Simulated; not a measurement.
**ClH5OW: molecular dynamics**

Purpose: to follow the molecule's vibrations and see whether its bonds hold. The start is relaxed first. Runs: 40 steps of 4 fs at constant energy, with velocities drawn for 300 K; 150 steps of 0.25 fs at constant energy, with velocities drawn for 2000 K.

Method: RKS PBE-D4/def2-SVP.

## (1) The structure to begin with

Bond lengths: W1–Cl2 2.390 Å, W1–H3 1.720 Å, W1–H4 1.720 Å, W1–O5 1.940 Å, O5–H6 1.010 Å, W1–H7 1.720 Å, W1–H8 1.720 Å. Angles (14 of 16 angles, heavy atoms first): Cl2–W1–O5 90.0°, Cl2–W1–H3 90.0°, Cl2–W1–H4 90.0°, Cl2–W1–H7 90.0°, Cl2–W1–H8 180.0°, H3–W1–O5 180.0°, H4–W1–O5 90.0°, O5–W1–H7 90.0°, O5–W1–H8 90.0°, W1–O5–H6 109.5°, H3–W1–H4 90.0°, H3–W1–H7 90.0°, H3–W1–H8 90.0°, H4–W1–H7 180.0°.

Structure file:

```xyz
8

W     0.0000    0.0000    0.0000
Cl    0.0000    0.0000    2.3900
H     1.7200    0.0000    0.0000
H     0.0000    1.7200    0.0000
O    -1.9400    0.0000    0.0000
H    -2.2771   -0.1263    0.9437
H     0.0000   -1.7200    0.0000
H     0.0000    0.0000   -1.7200
```

## (2) Relaxing the start

input.yaml

```yaml
crystal:
  periodic: [false, false, false]
  atoms:
    - { symbol: W, position_ang: [0.0, 0.0, 0.0] }
    - { symbol: Cl, position_ang: [0.0, 0.0, 2.39] }
    - { symbol: H, position_ang: [1.72, 0.0, 0.0] }
    - { symbol: H, position_ang: [0.0, 1.72, 0.0] }
    - { symbol: O, position_ang: [-1.94, 0.0, 0.0] }
    - { symbol: H, position_ang: [-2.2771, -0.1263, 0.9437] }
    - { symbol: H, position_ang: [0.0, -1.72, 0.0] }
    - { symbol: H, position_ang: [0.0, 0.0, -1.72] }
basis:
  gaussian: { orbitals: def2-SVP }
hamiltonian:
  xc: pbe
  dispersion: d4
relax:
  f_tol: 0.02
  max_steps: 40
```

Command:

```console
> dft run input.yaml --threads 1 --pin off --max-ram 2048MiB --backend cpu --events-out ev --progress --plain --runs-dir out
```

What it wrote, cut to the lines that bear on the results:

```text
Warning: RAYON_NUM_THREADS=1 ignored (pool sized by the plan → 1); use --threads N
[...]
Functional definition: PBE
[...]
935 factors; their error is unknown
[...]
mean field -16461.21666836 eV, -604.9385547487 hartree, gradient 3.3e-5 eV, S^2 0.000000; 1 other end points of the search recorded, 0 dependent functions left out
[...]
reference -16461.21673057 eV, -604.9385570351 hartree; 22, 22 occupied and 67, 67 virtual orbitals, 935 factors
relax step   1: F+E_penalty+E_count = -16461.39631770 eV  Δ(F+E_penalty+E_count) = +0.000e0 eV  max|allowed force component| = 4.325e0 eV/Å  Δτ_max = 0.0000 Å  (84 SCF iters, accepted)
[...]
relax step   4: F+E_penalty+E_count = -16464.56968081 eV  Δ(F+E_penalty+E_count) = -7.843e-1 eV  max|allowed force component| = 1.557e0 eV/Å  Δτ_max = 0.1951 Å  (38 SCF iters, accepted)
[...]
relax step   7: F+E_penalty+E_count = -16465.25406618 eV  Δ(F+E_penalty+E_count) = -2.101e-2 eV  max|allowed force component| = 2.741e-1 eV/Å  Δτ_max = 0.0418 Å  (32 SCF iters, accepted)
[...]
relax step  10: F+E_penalty+E_count = -16465.26425158 eV  Δ(F+E_penalty+E_count) = -1.805e-3 eV  max|allowed force component| = 3.935e-2 eV/Å  Δτ_max = 0.0169 Å  (33 SCF iters, accepted)
[...]
relax step  12: F+E_penalty+E_count = -16465.26689234 eV  Δ(F+E_penalty+E_count) = -5.393e-4 eV  max|allowed force component| = 7.267e-2 eV/Å  Δτ_max = 0.0234 Å  (31 SCF iters, accepted)
[...]
relax step  13: F+E_penalty+E_count = -16465.26713247 eV  Δ(F+E_penalty+E_count) = -2.401e-4 eV  max|allowed force component| = 1.721e-2 eV/Å  Δτ_max = 0.0102 Å  (32 SCF iters, accepted)
935 factors; their error is unknown
mean field -16465.09700110 eV, -605.0811543467 hartree, gradient 2.7e-5 eV, S^2 0.000000; 1 other end points of the search recorded, 0 dependent functions left out
[...]
reference -16465.09706197 eV, -605.0811565837 hartree; 22, 22 occupied and 67, 67 virtual orbitals, 935 factors
Total energy: -16465.26719334 eV, -605.0874087963 hartree
Atom 0 at    -0.257310     0.064041     0.512468 Å, force    -0.003549    -0.001324    -0.013135 eV/Å
Atom 1 at     0.807036    -0.058168     2.556488 Å, force     0.002814     0.001106     0.008154 eV/Å
Atom 2 at     1.328882     0.001125    -0.060618 Å, force    -0.005983     0.004537     0.001757 eV/Å
Atom 3 at     0.188687     1.467753    -0.304560 Å, force     0.004156     0.001509     0.004167 eV/Å
Atom 4 at    -2.029500    -0.094293    -0.225496 Å, force     0.017214    -0.008876    -0.009850 eV/Å
Atom 5 at    -2.731382    -0.092757     0.463581 Å, force    -0.008072     0.005884     0.011419 eV/Å
Atom 6 at     0.195018    -1.388679    -0.183261 Å, force    -0.002484    -0.005694     0.000602 eV/Å
Atom 7 at     0.001470    -0.025322    -1.144902 Å, force    -0.004096     0.002858    -0.003114 eV/Å
Dipole moment:    -0.575732     0.046196     0.368743 e Å
```

It took 16 s on 1 thread of AMD EPYC 9R45 (Zen 5), shared host; peak memory 0.15 GiB.

Relaxation path:

```csv
step,energy from step 1 (eV),largest force component (eV/Å)
1,0.0000,4.3246
2,-1.4049,1.4645
3,-2.3891,1.9293
4,-3.1734,1.5572
5,-3.7245,0.8645
6,-3.8367,0.7166
7,-3.8577,0.2741
8,-3.8594,0.2517
9,-3.8661,0.0913
10,-3.8679,0.0393
11,-3.8700,0.0849
12,-3.8706,0.0727
13,-3.8708,0.0172
```

Step 1 is the start.

After: Bond lengths: W1–Cl2 2.308 Å, W1–H3 1.688 Å, W1–H4 1.684 Å, W1–O5 1.926 Å, O5–H6 0.984 Å, W1–H7 1.673 Å, W1–H8 1.680 Å. Angles (14 of 16 angles, heavy atoms first): Cl2–W1–O5 139.4°, Cl2–W1–H3 82.3°, Cl2–W1–H4 110.6°, Cl2–W1–H7 101.4°, Cl2–W1–H8 143.1°, H3–W1–O5 137.0°, H4–W1–O5 97.3°, O5–W1–H7 91.0°, O5–W1–H8 76.1°, W1–O5–H6 112.8°, H3–W1–H4 67.5°, H3–W1–H7 64.7°, H3–W1–H8 61.2°, H4–W1–H7 116.8°.

## (3) Run 1

40 steps of 4 fs at constant energy, with velocities drawn for 300 K, from the relaxed start.

input.yaml

```yaml
crystal:
  periodic: [false, false, false]
  atoms:
    - { symbol: W, position_ang: [-0.25731, 0.064041, 0.512468] }
    - { symbol: Cl, position_ang: [0.807036, -0.058168, 2.556488] }
    - { symbol: H, position_ang: [1.328882, 0.001125, -0.060618] }
    - { symbol: H, position_ang: [0.188687, 1.467753, -0.30456] }
    - { symbol: O, position_ang: [-2.0295, -0.094293, -0.225496] }
    - { symbol: H, position_ang: [-2.731382, -0.092757, 0.463581] }
    - { symbol: H, position_ang: [0.195018, -1.388679, -0.183261] }
    - { symbol: H, position_ang: [0.00147, -0.025322, -1.144902] }
basis:
  gaussian: { orbitals: def2-SVP }
hamiltonian:
  xc: pbe
  dispersion: d4
md:
  timestep: 4.0
  n_steps: 40
  ensemble: nve
  temperature: 300.0
  initial_velocities: maxwell_boltzmann
  seed: 56125
```

Command:

```console
> dft run input.yaml --threads 1 --pin off --max-ram 2048MiB --backend cpu --events-out ev --progress --plain --runs-dir out
```

What it wrote, cut to the lines that bear on the results:

```text
Warning: RAYON_NUM_THREADS=1 ignored (pool sized by the plan → 1); use --threads N
[...]
[... 1 set-up line as earlier in the session ...]
[...]
935 factors; their error is unknown
[...]
mean field -16465.09700579 eV, -605.0811545191 hartree, gradient 7.3e-5 eV, S^2 0.000000; 0 other end points of the search recorded, 0 dependent functions left out
[...]
reference -16465.09706671 eV, -605.0811567580 hartree; 22, 22 occupied and 67, 67 virtual orbitals, 935 factors
md step     0: t =     0.00 fs  T =   300.0 K  F+E_penalty+E_count = -16465.26713715 eV  E_kin = 0.232668 eV  conserved = -16465.03446915 eV  (30 SCF iters)
[...]
md step    10: t =    40.00 fs  T = 172827.1 K  F+E_penalty+E_count = -16454.68759667 eV  E_kin = 134.037788 eV  conserved = -16320.64980886 eV  (1190 SCF iters, 495 dispersion substeps)
[...]
md step    40: t =   160.00 fs  T = 172723.0 K  F+E_penalty+E_count = -16454.50718887 eV  E_kin = 133.957032 eV  conserved = -16320.55015692 eV  (1004 SCF iters, 461 dispersion substeps)
Total energy: -16454.50731019 eV, -604.6919903840 hartree
Atom 0 at    -0.049729     0.125818     0.401199 Å, force     2.534559    -1.049888     2.027913 eV/Å
Atom 1 at    -0.012110    -0.172570     2.660293 Å, force     0.298076     0.254363    -0.316393 eV/Å
Atom 2 at    85.374130   -60.032350   102.155606 Å, force    -0.000006    -0.000010    -0.000009 eV/Å
Atom 3 at     0.088703     1.831631     0.425633 Å, force     0.128014     0.043076    -0.375300 eV/Å
Atom 4 at    -1.630776    -0.110235     0.044922 Å, force    -3.066148    -0.011863    -1.187017 eV/Å
Atom 5 at   -29.951817    -6.335534    25.807069 Å, force     0.000079     0.000024    -0.000056 eV/Å
Atom 6 at     0.844664    -1.157543    -0.455480 Å, force     0.105431     0.764315    -0.149138 eV/Å
Atom 7 at   -72.752056    58.665307  -116.811932 Å, force    -0.000004    -0.000017    -0.000000 eV/Å
Dipole moment:     1.414904     0.545831    -0.688419 e Å
```

It took 3.5 min on 1 thread of AMD EPYC 9R45 (Zen 5), shared host; peak memory 0.2 GiB.

## (4) Frames and traces

One step in 3; energies are changes from step 0:

```csv
time (fs),T (K),potential energy change (meV/atom),total energy change (meV/atom)
0.0,300,0.0,0.00
12.0,6063,534.7,1093.40
24.0,5238,574.5,1053.15
36.0,172696,1330.9,18043.81
48.0,172802,1323.3,18046.51
60.0,172528,1355.7,18052.38
72.0,173005,1298.3,18041.14
84.0,173122,1293.5,18047.72
96.0,172888,1312.0,18043.50
108.0,173168,1288.9,18047.54
120.0,172885,1318.1,18049.31
132.0,172919,1317.0,18051.55
144.0,173023,1303.3,18047.87
156.0,172420,1385.1,18071.23
160.0,172723,1345.0,18060.54
```

time (fs), T (K) and a bar:
```
      0.0        300 
      8.0       1543 
     12.0       6063 #
     20.0       5160 #
     28.0      42236 #######
     36.0     172696 ##############################
     40.0     172827 ##############################
     48.0     172802 ##############################
     56.0     172747 ##############################
     64.0     172553 ##############################
     68.0     172804 ##############################
     76.0     173001 ##############################
     84.0     173122 ##############################
     92.0     172763 ##############################
     96.0     172888 ##############################
    104.0     173295 ##############################
    112.0     173162 ##############################
    120.0     172885 ##############################
    124.0     172653 ##############################
    132.0     172919 ##############################
    140.0     172910 ##############################
    148.0     172858 ##############################
    152.0     172703 ##############################
    160.0     172723 ##############################
```

Bonds that form or break, judged by distance (formed within 1.15 times the sum of covalent radii and held on average over 12 fs, broken when stretched by half; pairs already stretched at the start don't count as bonds):

```csv
time (fs),bond,event
12.0,O5–H6,breaks
32.0,W1–H3,breaks
32.0,W1–H8,breaks
```

On run 1: The run blows up, reaching 173295 K, so it describes no real motion.

## (5) Run 2

150 steps of 0.25 fs at constant energy, with velocities drawn for 2000 K, from the relaxed start.

input.yaml: that of step 3 with these lines changed.

```diff
@@ -17,7 +17,7 @@
 md:
-  timestep: 4.0
-  n_steps: 40
+  timestep: 0.25
+  n_steps: 150
   ensemble: nve
-  temperature: 300.0
+  temperature: 2000.0
   initial_velocities: maxwell_boltzmann
-  seed: 56125
+  seed: 241542
```

Command:

```console
> dft run input.yaml --threads 1 --pin off --max-ram 2048MiB --backend cpu --events-out ev --progress --plain --runs-dir out
```

What it wrote, cut to the lines that bear on the results:

```text
Warning: RAYON_NUM_THREADS=1 ignored (pool sized by the plan → 1); use --threads N
[...]
[... 1 set-up line as earlier in the session ...]
[...]
935 factors; their error is unknown
[...]
mean field -16465.09700579 eV, -605.0811545191 hartree, gradient 7.3e-5 eV, S^2 0.000000; 0 other end points of the search recorded, 0 dependent functions left out
[...]
reference -16465.09706671 eV, -605.0811567580 hartree; 22, 22 occupied and 67, 67 virtual orbitals, 935 factors
md step     0: t =     0.00 fs  T =  2000.0 K  F+E_penalty+E_count = -16465.26713715 eV  E_kin = 1.551120 eV  conserved = -16463.71601716 eV  (30 SCF iters)
[...]
md step    19: t =     4.75 fs  T =  1206.6 K  F+E_penalty+E_count = -16464.65097150 eV  E_kin = 0.935804 eV  conserved = -16463.71516787 eV  (34 SCF iters, 11 dispersion substeps)
[...]
md step    38: t =     9.50 fs  T =  1091.9 K  F+E_penalty+E_count = -16464.56236470 eV  E_kin = 0.846804 eV  conserved = -16463.71556108 eV  (34 SCF iters, 11 dispersion substeps)
[...]
md step    57: t =    14.25 fs  T =   753.9 K  F+E_penalty+E_count = -16464.29992322 eV  E_kin = 0.584689 eV  conserved = -16463.71523383 eV  (35 SCF iters, 11 dispersion substeps)
[...]
md step    74: t =    18.50 fs  T =   983.1 K  F+E_penalty+E_count = -16464.47821345 eV  E_kin = 0.762487 eV  conserved = -16463.71572598 eV  (34 SCF iters, 11 dispersion substeps)
md step    75: t =    18.75 fs  T =   998.9 K  F+E_penalty+E_count = -16464.49047602 eV  E_kin = 0.774676 eV  conserved = -16463.71579962 eV  (33 SCF iters, 11 dispersion substeps)
```

## (6) The log goes on: dynamics from the start

The log, continued, cut to the lines that bear on the results:

```text
md step    76: t =    19.00 fs  T =  1002.0 K  F+E_penalty+E_count = -16464.49294396 eV  E_kin = 0.777099 eV  conserved = -16463.71584536 eV  (34 SCF iters, 11 dispersion substeps)
[...]
md step    94: t =    23.50 fs  T =   598.5 K  F+E_penalty+E_count = -16464.17954388 eV  E_kin = 0.464207 eV  conserved = -16463.71533684 eV  (34 SCF iters, 11 dispersion substeps)
[...]
md step   112: t =    28.00 fs  T =  1018.9 K  F+E_penalty+E_count = -16464.50581470 eV  E_kin = 0.790244 eV  conserved = -16463.71557080 eV  (33 SCF iters, 11 dispersion substeps)
[...]
md step   130: t =    32.50 fs  T =  1234.4 K  F+E_penalty+E_count = -16464.67280657 eV  E_kin = 0.957352 eV  conserved = -16463.71545463 eV  (34 SCF iters, 11 dispersion substeps)
[...]
Total energy: -16464.63519924 eV, -605.0641834413 hartree
Atom 0 at    -0.270989     0.089119     0.513981 Å, force    -0.750552    -2.795746     0.080138 eV/Å
Atom 1 at     0.885689    -0.110740     2.596715 Å, force    -0.650834     0.301866    -0.815218 eV/Å
Atom 2 at     1.317142    -0.198041     0.045712 Å, force     0.413835     0.107509     0.042258 eV/Å
Atom 3 at     0.066900     0.983079    -0.842048 Å, force     0.512061     0.595858    -0.216769 eV/Å
Atom 4 at    -2.002415    -0.168591    -0.303362 Å, force     0.207247     0.657992     0.154778 eV/Å
Atom 5 at    -2.907630    -0.348337    -0.000641 Å, force    -0.016800     0.024335     0.265058 eV/Å
Atom 6 at    -0.381036    -1.656912     0.142974 Å, force     0.797199     1.342992     0.382780 eV/Å
Atom 7 at     0.186063    -0.363260    -1.030521 Å, force    -0.512156    -0.234806     0.106974 eV/Å
Dipole moment:    -0.699696     0.180724     0.060686 e Å
```

It took 2.6 min on 1 thread of AMD EPYC 9R45 (Zen 5), shared host; peak memory 0.14 GiB.

## (7) The trajectory

The trajectory, every 6 steps (energies from step 0):

```csv
time (fs),T (K),potential energy change (meV/atom),total energy change (meV/atom)
0.0,2000,0.0,0.00
1.5,1749,24.4,0.12
3.0,1484,50.1,0.11
4.5,1258,72.0,0.09
6.0,975,99.6,0.16
7.5,917,105.1,0.15
9.0,1060,91.2,0.08
10.5,1061,91.1,0.07
12.0,951,101.8,0.12
13.5,879,108.7,0.04
15.0,630,133.0,0.16
16.5,648,131.2,0.15
18.0,920,104.7,0.06
19.5,968,100.1,0.03
21.0,677,128.5,0.17
22.5,610,134.9,0.10
24.0,569,138.8,0.11
25.5,540,141.8,0.17
27.0,784,118.0,0.13
28.5,1098,87.5,0.03
30.0,1073,90.0,0.13
31.5,1128,84.6,0.11
33.0,1259,71.9,0.08
34.5,1269,71.0,0.11
36.0,1275,70.3,0.10
37.5,1186,79.0,0.04
```

time (fs), T (K) and a bar:
```
      0.0       2000 ##############################
      1.8       1688 ########################
      3.2       1456 ###################
      5.0       1154 #############
      6.5        923 ########
      8.2        981 #########
      9.8       1097 ###########
     11.5        971 #########
     13.0        927 ########
     14.8        665 ###
     16.2        617 ##
     18.0        920 ########
     19.5        968 #########
     21.2        641 ##
     22.8        613 ##
     24.5        539 
     26.0        589 #
     27.8        966 #########
     29.2       1123 ############
     31.0       1074 ###########
     32.5       1234 ##############
     34.2       1269 ###############
     35.8       1275 ###############
     37.5       1186 #############
```

## (8) Frames from the trajectory

Positions (Å) and forces (eV/Å):

```xyz
8
time_fs=4.8 T=1207 dE=0.6162
W    -0.262    0.070    0.511    0.273   -2.530    0.659
Cl    0.826   -0.075    2.567   -0.202    0.164   -0.170
H     1.272    0.054   -0.074    0.714    0.286   -0.058
H    -0.046    1.430   -0.429    0.526    0.227   -0.292
O    -2.029   -0.095   -0.258   -0.398   -0.074    1.280
H    -2.616   -0.073    0.575    0.398   -0.056   -1.158
H     0.428   -1.711    0.190   -0.834    2.148    0.041
H     0.141   -0.177   -1.082   -0.479   -0.166   -0.301
8
time_fs=9.5 T=1092 dE=0.7048
W    -0.266    0.073    0.510    1.527   -1.149   -0.109
Cl    0.844   -0.091    2.578   -0.465    0.371   -0.289
H     1.329    0.163   -0.091   -0.302    0.210    0.238
H    -0.175    1.419   -0.597    0.583   -0.546    0.260
O    -2.026   -0.096   -0.280    0.461   -0.152    0.731
H    -2.536   -0.065    0.569   -0.572   -0.097   -0.293
H     0.497   -1.613    0.561   -0.708    1.453   -0.804
H     0.185   -0.359   -1.066   -0.524   -0.090    0.266
8
time_fs=14.0 T=800 dE=0.9313
W    -0.269    0.075    0.509   -0.253    3.264    0.247
Cl    0.858   -0.103    2.586   -0.555    0.601   -0.203
H     1.342    0.301   -0.068   -0.538   -0.230    0.148
H    -0.181    1.317   -0.717    0.553   -0.511    0.246
O    -2.017   -0.100   -0.295   -0.074   -0.372    1.045
H    -2.579   -0.074    0.535   -0.139   -0.095   -0.659
H     0.451   -1.290    0.761    1.148   -2.657   -1.119
H     0.130   -0.550   -1.009   -0.141    0.000    0.295
8
time_fs=18.8 T=999 dE=0.7767
W    -0.272    0.080    0.508    0.371   -0.097    1.540
Cl    0.870   -0.113    2.593   -0.492    0.777   -0.169
H     1.268    0.404   -0.023    0.469   -0.457   -0.400
H    -0.082    1.118   -0.798    0.122    0.294   -0.075
O    -2.007   -0.108   -0.302   -0.819   -0.339    0.890
H    -2.685   -0.099    0.444    0.481   -0.102   -0.733
H     0.566   -1.364    0.747   -0.449   -0.429   -0.813
H     0.044   -0.747   -0.899    0.317    0.353   -0.240
8
time_fs=23.5 T=599 dE=1.0876
W    -0.275    0.085    0.509    1.812   -2.634    0.886
Cl    0.878   -0.119    2.599   -0.466    0.780   -0.378
H     1.273    0.406   -0.049    0.374   -0.653   -0.203
H     0.046    0.969   -0.886   -0.318    0.504    0.073
O    -2.000   -0.121   -0.302   -0.803   -0.193    0.255
H    -2.806   -0.150    0.278    0.513   -0.073   -0.178
H     0.621   -1.582    0.573   -1.553    1.519   -0.076
H     0.021   -0.867   -0.832    0.441    0.751   -0.380
8
time_fs=28.0 T=1019 dE=0.7613
W    -0.275    0.087    0.511    2.171   -1.498   -0.596
Cl    0.884   -0.119    2.602   -0.524    0.619   -0.643
H     1.341    0.285   -0.108   -0.466   -0.538    0.448
H     0.109    0.920   -0.950   -0.434    0.193    0.553
O    -1.999   -0.136   -0.304   -1.019   -0.220    0.422
H    -2.883   -0.208    0.162    1.017    0.039   -0.237
H     0.388   -1.526    0.385   -0.895    0.609    0.366
H     0.081   -0.837   -0.842    0.150    0.797   -0.314
8
time_fs=32.8 T=1249 dE=0.5829
W    -0.273    0.088    0.513    0.530    1.236   -0.063
Cl    0.886   -0.116    2.602   -0.584    0.399   -0.843
H     1.338    0.052   -0.085   -0.102   -0.047    0.560
H     0.093    0.916   -0.917   -0.079    0.299    0.213
O    -2.001   -0.153   -0.303   -0.399    0.108    0.234
H    -2.915   -0.283    0.048    0.679    0.070    0.049
H    -0.021   -1.422    0.247    0.314   -2.515    0.036
H     0.169   -0.645   -0.918   -0.359    0.451   -0.186
8
time_fs=37.5 T=1186 dE=0.6320
W    -0.271    0.089    0.514   -0.751   -2.796    0.080
Cl    0.886   -0.111    2.597   -0.651    0.302   -0.815
H     1.317   -0.198    0.046    0.414    0.107    0.042
H     0.067    0.983   -0.842    0.512    0.596   -0.217
O    -2.002   -0.169   -0.303    0.207    0.658    0.155
H    -2.908   -0.348   -0.001   -0.017    0.024    0.265
H    -0.381   -1.657    0.143    0.797    1.343    0.383
H     0.186   -0.363   -1.030   -0.512   -0.235    0.107
```

On run 2: The temperature starts at 2000 K and averages 951 K in the second half, where it ranges from 525 to 1275 K. About half is expected from a start at a minimum: kinetic energy passes into potential energy until both shares match. The total energy strays from its start by at most 0.18 meV/atom, 0.2 % of the mean kinetic energy, which is good for a step of 0.25 fs. No bond forms or breaks.

## (9) Summary of results

```
                                 quantity                                      value
                  relaxation of the start                   12 moves, 3.871 eV lower
                            run 1: length                           40 steps of 4 fs
  run 1: temperature, first and last step                           300 and 172723 K
          run 1: temperature, second half     mean 172931 K, from 172420 to 173295 K
     run 1: potential energy, second half  +1315 meV/atom from this run's first step
run 1: largest change of the total energy                          18079.58 meV/atom
            run 1: bonds formed or broken                                          3
                            run 2: length                       150 steps of 0.25 fs
  run 2: temperature, first and last step                            2000 and 1186 K
          run 2: temperature, second half             mean 951 K, from 525 to 1275 K
     run 2: potential energy, second half   +102 meV/atom from this run's first step
run 2: largest change of the total energy                              0.18 meV/atom
            run 2: bonds formed or broken                                          0
```

**Reading.** Mean temperatures of the second halves: none that means anything (unstable run), 951 K. Bonds changed in run 1 (an artefact of the unstable or too long step). 38 fs on 8 atoms is far too short and small for converged averages. The nuclei move classically, without zero-point motion, which matters most for hydrogen.
